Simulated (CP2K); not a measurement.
**CH5GaO (SMILES C[O][GaH2]) at PBE/DZVP-MOLOPT-SR-GTH (core potential)**

Aim: the energy change on altering one bond length of CH5GaO at PBE/DZVP-MOLOPT-SR-GTH (core potential), from 2 runs. 

The results are computed with CP2K 2026.2.

1 further run of the same task is left out (set aside as unsound or not needed).

## (1) The system as given

CH5GaO has 8 atoms, charge 0, and is taken as a singlet. SMILES: `C[O][GaH2]`. The shape is that of a PBE0-D4/def2-TZVP optimisation.

Bond lengths: C1–O2 1.402 Å, O2–Ga3 1.782 Å, C1–H4 1.096 Å, C1–H5 1.099 Å, C1–H6 1.096 Å, Ga3–H7 1.565 Å, Ga3–H8 1.555 Å. Angles: C1–O2–Ga3 123.8°, O2–C1–H4 110.0°, O2–C1–H5 113.2°, O2–C1–H6 110.0°, O2–Ga3–H7 115.8°, O2–Ga3–H8 113.9°, H4–C1–H5 107.8°, H4–C1–H6 107.8°, H5–C1–H6 107.8°, H7–Ga3–H8 130.3°.

## (2) The energy at PBE/DZVP-MOLOPT-SR-GTH (core potential)

File molecule.xyz:

```xyz
8

C     -0.616800     0.972600    -0.422900
O     -0.705300    -0.273500     0.213500
Ga     0.703200    -1.302000     0.579300
H     -1.200200     0.962000    -1.350600
H      0.414200     1.256200    -0.676600
H     -1.030600     1.754200     0.224300
H      2.093900    -0.732800     0.142900
H      0.341700    -2.636700     1.290100
```

File job.inp:

```
&GLOBAL
 PROJECT_NAME job
 RUN_TYPE ENERGY
 PRINT_LEVEL MEDIUM
&END GLOBAL

&FORCE_EVAL
 METHOD Quickstep
 &DFT
  BASIS_SET_FILE_NAME BASIS_MOLOPT
  POTENTIAL_FILE_NAME GTH_POTENTIALS
  &QS
   METHOD GPW
   EPS_DEFAULT 1.0E-10
  &END QS
  &MGRID
   CUTOFF 400
   REL_CUTOFF 50
   NGRIDS 4
  &END MGRID
  &POISSON
   PERIODIC NONE
   POISSON_SOLVER MULTIPOLE
  &END POISSON
  &SCF
   SCF_GUESS ATOMIC
   EPS_SCF 1.0E-06
   MAX_SCF 50
   &OT
    MINIMIZER DIIS
    PRECONDITIONER FULL_ALL
   &END OT
   &OUTER_SCF
    EPS_SCF 1.0E-06
    MAX_SCF 10
   &END OUTER_SCF
  &END SCF
  &XC
   &XC_FUNCTIONAL PBE
   &END XC_FUNCTIONAL
  &END XC
  &PRINT
   &MOMENTS
    PERIODIC F
    REFERENCE COM
    MAX_MOMENT 1
   &END MOMENTS
   &MO_CUBES
    NLUMO 5
    NHOMO -1
    WRITE_CUBE F
   &END MO_CUBES
   &HIRSHFELD OFF
   &END HIRSHFELD
  &END PRINT
 &END DFT
 &SUBSYS
  &CELL
   ABC 10.3 11.4 9.6
   PERIODIC NONE
  &END CELL
  &TOPOLOGY
   COORD_FILE_NAME molecule.xyz
   COORD_FILE_FORMAT XYZ
   &CENTER_COORDINATES
   &END CENTER_COORDINATES
  &END TOPOLOGY
  &KIND C
   BASIS_SET DZVP-MOLOPT-SR-GTH-q4
   POTENTIAL GTH-PBE-q4
  &END KIND
  &KIND O
   BASIS_SET DZVP-MOLOPT-SR-GTH-q6
   POTENTIAL GTH-PBE-q6
  &END KIND
  &KIND Ga
   BASIS_SET DZVP-MOLOPT-SR-GTH-q13
   POTENTIAL GTH-PBE-q13
  &END KIND
  &KIND H
   BASIS_SET DZVP-MOLOPT-SR-GTH-q1
   POTENTIAL GTH-PBE-q1
  &END KIND
 &END SUBSYS
&END FORCE_EVAL
```

Command:

```bash
$ OMP_NUM_THREADS=1 cp2k.psmp -i job.inp -o job.out
```

Output:

```text
CP2K| version string:                                       CP2K version 2026.2
[...]
 GLOBAL| Method name                                                        CP2K
[...]
 GLOBAL| Run type                                                         ENERGY
[...]
 DFT| Spin restricted Kohn-Sham (RKS) calculation                            RKS
 DFT| Multiplicity                                                             1
[...]
 DFT| Charge                                                                   0
[...]
 FUNCTIONAL| PBE:
 QS| Method:                                                                 GPW
[...]
 QS| Density cutoff [a.u.]:                                                200.0
[...]
 QS| Relative density cutoff [a.u.]:                                        25.0
[...]
                             - Atoms:                                          8
[...]
                             - Spherical basis functions:                     76
[...]
 Number of electrons:                                                         28
[...]
     1 OT DIIS     0.15E+00    1.5     0.19101651       -96.4946315987 -9.65E+01
[...]
    31 OT DIIS     0.15E+00    1.6     0.00000088       -99.2161029427 -5.79E-11
  *** SCF run converged in    31 steps ***
[...]
  Overlap energy of the core charge distribution:               0.00000102581173
  Self energy of the core charge distribution:               -159.20750277926493
  Core Hamiltonian energy:                                     47.81463510820983
  Hartree energy:                                              29.38102386385162
  Exchange-correlation energy:                                -17.20426016131904
  Total energy:                                               -99.21610294271076
[...]
                     Mulliken Population Analysis
 #  Atom  Element  Kind  Atomic population                           Net charge
       1     C        1          4.175255                             -0.175255
       2     O        2          6.290069                             -0.290069
       3     Ga       3         12.974336                              0.025664
       4     H        4          0.916935                              0.083065
       5     H        4          0.924495                              0.075505
       6     H        4          0.917107                              0.082893
       7     H        4          0.902804                              0.097196
       8     H        4          0.898998                              0.101002
 # Total charge                             28.000000                 -0.000000
[...]
  Dipole moment [Debye]
    X=  0.1083602E+01 Y=  0.2675415E+00 Z= -0.2569267E+00  Total=      1.1453309
[...]
 HOMO - LUMO gap [eV] :    4.476588
 ENERGY| Total FORCE_EVAL ( QS ) energy [hartree]            -99.216102942710762
[...]
```

Run time: 52 s. Hardware: 1 thread of Arm Neoverse V1, shared host; peak memory 0.87 GiB.

## (3) The distorted shape at the same level

File molecule.xyz:

```xyz
8

C     -0.441795     0.975780    -0.144614
O     -0.530295    -0.270320     0.491786
Ga     0.878205    -1.298820     0.857586
H     -1.200200     0.962000    -1.350600
H      0.589205     1.259380    -0.398314
H     -0.855595     1.757380     0.502586
H      2.268905    -0.729620     0.421186
H      0.516705    -2.633520     1.568386
```

File gas.inp:

```
&GLOBAL
    PROJECT gas
    RUN_TYPE ENERGY
    PRINT_LEVEL MEDIUM
&END GLOBAL

&FORCE_EVAL
    METHOD QUICKSTEP
    &DFT
        BASIS_SET_FILE_NAME BASIS_MOLOPT
        POTENTIAL_FILE_NAME GTH_POTENTIALS
        CHARGE 0
        MULTIPLICITY 1
        &QS
            METHOD GPW
            EPS_DEFAULT 1.0E-10
        &END QS
        &MGRID
            CUTOFF 400
            REL_CUTOFF 50
            NGRIDS 4
        &END MGRID
        &POISSON
            PERIODIC NONE
            POISSON_SOLVER MULTIPOLE
        &END POISSON
        &SCF
            SCF_GUESS ATOMIC
            EPS_SCF 1.0E-06
            MAX_SCF 80
            ADDED_MOS 10
            &DIAGONALIZATION
                ALGORITHM STANDARD
            &END DIAGONALIZATION
            &MIXING
                METHOD BROYDEN_MIXING
                ALPHA 0.3
                NBUFFER 8
            &END MIXING
        &END SCF
        &XC
            &XC_FUNCTIONAL PBE
            &END XC_FUNCTIONAL
        &END XC
        &PRINT
            &MOMENTS
                PERIODIC F
                REFERENCE COM
                MAX_MOMENT 1
            &END MOMENTS
            &MO ON
                ENERGIES T
                OCCUPATION_NUMBERS T
                NDIGITS 6
                &EACH
                    QS_SCF 0
                &END EACH
                ADD_LAST NUMERIC
            &END MO
            &HIRSHFELD OFF
            &END HIRSHFELD
        &END PRINT
    &END DFT
    &SUBSYS
        &CELL
            ABC [angstrom] 10.5 11.4 9.9
            PERIODIC NONE
        &END CELL
        &TOPOLOGY
            COORD_FILE_NAME molecule.xyz
            COORD_FILE_FORMAT XYZ
            &CENTER_COORDINATES
            &END CENTER_COORDINATES
        &END TOPOLOGY
        &KIND C
            BASIS_SET DZVP-MOLOPT-SR-GTH-q4
            POTENTIAL GTH-PBE-q4
        &END KIND
        &KIND O
            BASIS_SET DZVP-MOLOPT-SR-GTH-q6
            POTENTIAL GTH-PBE-q6
        &END KIND
        &KIND Ga
            BASIS_SET DZVP-MOLOPT-SR-GTH-q13
            POTENTIAL GTH-PBE-q13
        &END KIND
        &KIND H
            BASIS_SET DZVP-MOLOPT-SR-GTH-q1
            POTENTIAL GTH-PBE-q1
        &END KIND
    &END SUBSYS
&END FORCE_EVAL
```

Command:

```bash
$ OMP_NUM_THREADS=1 cp2k.psmp gas.inp > gas.out
```

Output, shortened:

```text
CP2K| version string:                                       CP2K version 2026.2
[...]
 GLOBAL| Method name                                                        CP2K
[...]
 GLOBAL| Run type                                                         ENERGY
[...]
 DFT| Spin restricted Kohn-Sham (RKS) calculation                            RKS
 DFT| Multiplicity                                                             1
[...]
 DFT| Charge                                                                   0
[...]
 FUNCTIONAL| PBE:
 QS| Method:                                                                 GPW
[...]
 QS| Density cutoff [a.u.]:                                                200.0
[...]
 QS| Relative density cutoff [a.u.]:                                        25.0
[...]
                             - Atoms:                                          8
[...]
                             - Spherical basis functions:                     76
[...]
 Number of electrons:                                                         28
[...]
     1 NoMix/Diag. 0.30E+00    1.5     0.95346343       -98.4470537204 -9.84E+01
[...]
    18 Broy./Diag. 0.30E+00    2.2     0.00000046       -99.1813646241  1.16E-05
  *** SCF run converged in    18 steps ***
[...]
  Overlap energy of the core charge distribution:               0.00000075926041
  Self energy of the core charge distribution:               -159.20750277926493
  Core Hamiltonian energy:                                     47.59754995179470
  Hartree energy:                                              29.55380005105151
  Exchange-correlation energy:                                -17.12521260696890
  Total energy:                                               -99.18136462412720
[...]
                     Mulliken Population Analysis
 #  Atom  Element  Kind  Atomic population                           Net charge
       1     C        1          4.218456                             -0.218456
       2     O        2          6.303400                             -0.303400
       3     Ga       3         12.976723                              0.023277
       4     H        4          0.847444                              0.152556
[...]
  Dipole moment [Debye]
    X=  0.1164740E+01 Y=  0.1188205E+00 Z= -0.1263031E+00  Total=      1.1775781
 ENERGY| Total FORCE_EVAL ( QS ) energy [hartree]            -99.181364624127198
[...]
```

Wall time 36 s (1 thread of Arm Neoverse V1, shared host); peak memory 1.6 GiB.

## (4) Outcome

Level: PBE/DZVP-MOLOPT-SR-GTH (core potential).

```
                                                         quantity         value
                                        first shape: total energy  -99.21610 Eh
                                       first shape: dipole moment        1.15 D
                                         first shape: HOMO energy      -6.35 eV
                                         first shape: LUMO energy      -1.87 eV
                                       first shape: HOMO–LUMO gap       4.48 eV
                                    distorted shape: total energy  -99.18136 Eh
                                   distorted shape: dipole moment        1.18 D
                                     distorted shape: HOMO energy      -6.16 eV
                                     distorted shape: LUMO energy      -1.94 eV
                                   distorted shape: HOMO–LUMO gap       4.22 eV
energy change with the C1–H4 bond stretched from 1.096 to 1.425 Å      0.945 eV
```

What this shows: With the C1–H4 bond stretched from 1.096 to 1.425 Å the energy rises by 0.95 eV (21.8 kcal/mol). The first shape isn't relaxed at this level, so the change isn't measured from a minimum.
